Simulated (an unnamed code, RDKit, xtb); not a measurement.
# CH10BrNSi3: which of the isomers drawn lies lowest?, part 2 of 2

Which of a sample of isomers of CH10BrNSi3 is the most stable in the gas at 298.15 K, and what are its properties? The sample is small against all isomers, and the most stable one of this formula need not be in it.

xtb, the unnamed code and PySCF; isolated molecules.

## (9) Last filter: a higher level

Single points at CCSD(T)/def2-SVP + MP2/def2-TZVPP - MP2/def2-SVP on the refined geometries decide the order.

c909c, CCSD(T)/def2-SVP:

The input, input.yaml:

```yaml
crystal:
  periodic: [false, false, false]
  atoms:
    - {symbol: C, position_ang: [1.978760, 0.525107, 2.379274]}
    - {symbol: Br, position_ang: [1.219459, 1.886859, -0.575884]}
    - {symbol: "N", position_ang: [0.623495, -1.202090, 0.368300]}
    - {symbol: Si, position_ang: [0.689423, 0.405827, 1.039328]}
    - {symbol: Si, position_ang: [-0.676272, -1.622930, -0.751166]}
    - {symbol: Si, position_ang: [1.952469, -2.340358, 0.571296]}
    - {symbol: H, position_ang: [2.986182, 0.291930, 1.999141]}
    - {symbol: H, position_ang: [1.747650, -0.162717, 3.209146]}
    - {symbol: H, position_ang: [2.003435, 1.551307, 2.778002]}
    - {symbol: H, position_ang: [-0.660048, 0.810186, 1.515760]}
    - {symbol: H, position_ang: [-0.169496, -1.784127, -2.146680]}
    - {symbol: H, position_ang: [-1.317097, -2.905896, -0.334931]}
    - {symbol: H, position_ang: [-1.681418, -0.522209, -0.712207]}
    - {symbol: H, position_ang: [2.122089, -2.731896, 2.002568]}
    - {symbol: H, position_ang: [3.247152, -1.773378, 0.086990]}
    - {symbol: H, position_ang: [1.616818, -3.552113, -0.233085]}
basis:
  gaussian:
    orbitals: def2-SVP
total_charge: 0
correlation:
  method: ccsd_t
  frozen_orbitals: {H: 0, "N": 1, Si: 5, C: 1, Br: 9}
```

The run is started by

```sh
$ dft run input.yaml --threads 4 --pin off --max-ram 7830MiB --events-out events.jsonl --progress --plain --runs-dir runs
```

What it wrote (excerpt; [...] marks lines left out):

```text
Warning: RAYON_NUM_THREADS=4 ignored (pool sized by the plan → 4); use --threads N
Functional definition: HF
  name "HF"
[...]
1605 factors; integrals over basis functions are off by at most 1.1e-3 eV
[...]
mean field -96242.03922131 eV, -3536.8297061858 hartree, gradient 1.9e-6 eV, S^2 0.000000; 0 other end points of the search recorded, 0 dependent functions left out
26 core orbitals not correlated: weight in the atoms' cores, before any rotation towards them, 1.000 or more for the frozen orbitals, at most 0.000 for the correlated occupied ones
reference -96242.03922131 eV, -3536.8297061858 hartree; 24, 24 occupied and 114, 114 virtual orbitals, 1605 factors
second order -22.94649481 eV of doubles, -0.00000000 eV of singles
cycle   1  -24.17025364 eV  change    -1.2e0 eV  update   1.1e-1
[...]
cycle   8  -24.98140011 eV  change   -3.3e-5 eV  update   3.1e-5
perturbative correction -0.66821399 eV, -0.0245564111 hartree
Total energy: -96267.68883541 eV, -3537.7723121181 hartree
```

It took 48 s on 4 threads of Arm Neoverse V1, shared host; peak memory 1.5 GiB.

## (10) c909c at MP2/def2-TZVPP

Changes to input.yaml since step 9:

```diff
@@ -5,3 +5,3 @@
     - {symbol: Br, position_ang: [1.219459, 1.886859, -0.575884]}
-    - {symbol: "N", position_ang: [0.623495, -1.202090, 0.368300]}
+    - {symbol: N, position_ang: [0.623495, -1.202090, 0.368300]}
     - {symbol: Si, position_ang: [0.689423, 0.405827, 1.039328]}
@@ -21,6 +21,5 @@
   gaussian:
-    orbitals: def2-SVP
-total_charge: 0
+    orbitals: def2-TZVPP
 correlation:
-  method: ccsd_t
+  method: mp2
   frozen_orbitals: {H: 0, "N": 1, Si: 5, C: 1, Br: 9}
```

The run is started by

```sh
$ dft run input.yaml --threads 4 --pin off --max-ram 7830MiB --events-out events.jsonl --progress --plain --runs-dir runs
```

What it wrote:

```text
Warning: RAYON_NUM_THREADS=4 ignored (pool sized by the plan → 4); use --threads N
[... 2 set-up lines as earlier in the session ...]
  exchange = exact_x
  correlation = 0
2184 factors; integrals over basis functions are off by at most 1.1e-3 eV
mean field evaluation 1: about -96256.8410 eV, gradient 4.3e1 eV
mean field evaluation 2: about -96257.2066 eV, gradient 4.4e1 eV
mean field evaluation 4: about -96262.1094 eV, gradient 5.6e0 eV
mean field evaluation 8: about -96262.2178 eV, gradient 2.7e-1 eV
mean field evaluation 16: about -96262.2181 eV, gradient 1.3e-6 eV
mean field -96262.21809882 eV, -3537.5712662567 hartree, gradient 1.3e-6 eV, S^2 0.000000; 0 other end points of the search recorded, 0 dependent functions left out
26 core orbitals not correlated: weight in the atoms' cores, before any rotation towards them, 1.000 or more for the frozen orbitals, at most 0.000 for the correlated occupied ones
reference -96262.21809882 eV, -3537.5712662567 hartree; 24, 24 occupied and 326, 326 virtual orbitals, 2184 factors
second order -28.31126337 eV of doubles, -0.00000000 eV of singles
Total energy: -96290.52936219 eV, -3538.6116859956 hartree
```

Run time: 14 s. Hardware: 4 threads of Arm Neoverse V1, shared host; peak memory 1.5 GiB.

## (11) c147b at CCSD(T)/def2-SVP

The input, input.yaml:

```yaml
crystal:
  periodic: [false, false, false]
  atoms:
    - {symbol: C, position_ang: [-0.059930, 1.581675, 3.154775]}
    - {symbol: Br, position_ang: [-3.019995, -1.824006, -0.630065]}
    - {symbol: "N", position_ang: [-0.520222, -0.615515, 1.165870]}
    - {symbol: Si, position_ang: [-1.076321, 0.978731, 1.703988]}
    - {symbol: Si, position_ang: [1.109046, -0.801146, 0.519108]}
    - {symbol: Si, position_ang: [-1.620419, -1.956427, 1.117888]}
    - {symbol: H, position_ang: [-0.417838, 2.565911, 3.498548]}
    - {symbol: H, position_ang: [1.002608, 1.691141, 2.882669]}
    - {symbol: H, position_ang: [-0.125717, 0.877798, 3.999693]}
    - {symbol: H, position_ang: [-0.984083, 1.956956, 0.577983]}
    - {symbol: H, position_ang: [-2.510203, 0.813634, 2.089414]}
    - {symbol: H, position_ang: [1.654323, 0.565264, 0.262592]}
    - {symbol: H, position_ang: [1.079114, -1.579799, -0.753958]}
    - {symbol: H, position_ang: [2.011796, -1.502512, 1.482165]}
    - {symbol: H, position_ang: [-0.835118, -3.210777, 0.956859]}
    - {symbol: H, position_ang: [-2.474176, -1.995266, 2.333728]}
basis:
  gaussian:
    orbitals: def2-SVP
correlation:
  method: ccsd_t
  frozen_orbitals: {H: 0, "N": 1, Si: 5, C: 1, Br: 9}
```

The run is started by

```sh
$ dft run input.yaml --threads 4 --pin off --max-ram 7830MiB --events-out events.jsonl --progress --plain --runs-dir runs
```

What it wrote (excerpt; [...] marks lines left out):

```text
Warning: RAYON_NUM_THREADS=4 ignored (pool sized by the plan → 4); use --threads N
[... 2 set-up lines as earlier in the session ...]
[...]
1605 factors; integrals over basis functions are off by at most 1.2e-3 eV
[...]
mean field -96242.02365090 eV, -3536.8291339839 hartree, gradient 2.0e-6 eV, S^2 0.000000; 0 other end points of the search recorded, 0 dependent functions left out
26 core orbitals not correlated: weight in the atoms' cores, before any rotation towards them, 1.000 or more for the frozen orbitals, at most 0.000 for the correlated occupied ones
reference -96242.02365090 eV, -3536.8291339839 hartree; 24, 24 occupied and 114, 114 virtual orbitals, 1605 factors
second order -22.90618240 eV of doubles, -0.00000000 eV of singles
cycle   1  -24.14611172 eV  change    -1.2e0 eV  update   1.1e-1
[...]
cycle   8  -24.95460923 eV  change   -3.8e-5 eV  update   4.0e-5
perturbative correction -0.66362734 eV, -0.0243878549 hartree
Total energy: -96267.64188747 eV, -3537.7705868132 hartree
```

Run time: 49 s. Hardware: 4 threads of Arm Neoverse V1, shared host; peak memory 1.5 GiB.

## (12) Free energies and the winner

Energies in kcal/mol from c909c; G adds the thermal terms to the CCSD(T)/def2-SVP + MP2/def2-TZVPP - MP2/def2-SVP energy. The columns left of the relaxed level are at the tight-binding geometries.

```
label                       SMILES     spin  GFN2-xTB  HF/STO-3G  r2SCAN-D4/def2-SVP  r2SCAN-D4/def2-SVP, relaxed  HF/def2-SVP  MP2/def2-SVP  CCSD(T)/def2-SVP + MP2/def2-TZVPP - MP2/def2-SVP     G  share at equilibrium     T1
c909c  C[Si@@H](Br)N([SiH3])[SiH3]  singlet       0.0        0.0                 0.0                          0.0          0.0           0.0                                               0.0   0.0                87.9 %  0.009
c147b     C[SiH2]N([SiH3])[SiH2]Br  singlet      -1.4        0.0                 0.9                          1.3          0.4           1.3                                               1.2   1.2                12.1 %  0.009
c565b     [SiH3]CN([SiH3])[SiH2]Br  singlet      15.1       28.2                35.9                         35.8         37.2          36.6                                              39.1  38.5               < 0.1 %  0.010
```

Lowest found: c909c, `C[Si@@H](Br)N([SiH3])[SiH3]`, a singlet. Bond lengths: C1–Si4 1.863 Å, Br2–Si4 2.255 Å, N3–Si4 1.744 Å, N3–Si5 1.766 Å, N3–Si6 1.762 Å, C1–H7 1.102 Å, C1–H8 1.102 Å, C1–H9 1.101 Å, Si4–H10 1.487 Å, Si5–H11 1.493 Å, Si5–H12 1.493 Å, Si5–H13 1.491 Å, Si6–H14 1.494 Å, Si6–H15 1.494 Å, Si6–H16 1.493 Å. Some angles: C1–Si4–Br2 108.1°, C1–Si4–N3 111.2°, Br2–Si4–N3 109.8°, Si4–N3–Si5 119.4°, Si4–N3–Si6 121.5°, Si5–N3–Si6 118.3°, C1–Si4–H10 112.3°, Br2–Si4–H10 105.3°, N3–Si4–H10 109.9°, Si4–C1–H7 111.8°.

```xyz
16

C     1.9788    0.5251    2.3793
Br    1.2195    1.8869   -0.5759
N     0.6235   -1.2021    0.3683
Si    0.6894    0.4058    1.0393
Si   -0.6763   -1.6229   -0.7512
Si    1.9525   -2.3404    0.5713
H     2.9862    0.2919    1.9991
H     1.7476   -0.1627    3.2091
H     2.0034    1.5513    2.7780
H    -0.6600    0.8102    1.5158
H    -0.1695   -1.7841   -2.1467
H    -1.3171   -2.9059   -0.3349
H    -1.6814   -0.5222   -0.7122
H     2.1221   -2.7319    2.0026
H     3.2472   -1.7734    0.0870
H     1.6168   -3.5521   -0.2331
```

## (13) Results

This closing draws on all 2 parts.

| quantity | value |
| --- | --- |
| lowest structure found | C[Si@@H](Br)N([SiH3])[SiH3], singlet |
| next finalist | C[SiH2]N([SiH3])[SiH2]Br, singlet, 1.2 kcal/mol higher in G |
| share at equilibrium, among the finalists | 87.9 % |
| funnel | 29 starts, 28 minima at GFN2-xTB, 8 screening runs, 3 relaxed, 3 ranked |

In words: The lowest structure found is `C[Si@@H](Br)N([SiH3])[SiH3]`. Its margin of 1.2 kcal/mol is inside the likely error of CCSD(T)/def2-SVP + MP2/def2-TZVPP - MP2/def2-SVP with harmonic terms (about 1.5 kcal/mol), so the order of the first two is not settled. r2SCAN-D4/def2-SVP, r2SCAN-D4/def2-SVP, relaxed, HF/def2-SVP and MP2/def2-SVP already put its bonding pattern lowest among the structures in one piece; GFN2-xTB favours the singlet C[SiH2]N([SiH3])[SiH2]Br; HF/STO-3G favours the singlet C[SiH2]N([SiH3])[SiH2]Br (c147c, not a finalist). 3 minima inside the window were never screened. Lowest found is not proven lowest: the search is finite, and each finalist counts with one conformer. Only 8 drawn patterns were tried, so whole families of isomers are missing, and the result ranks this sample alone.
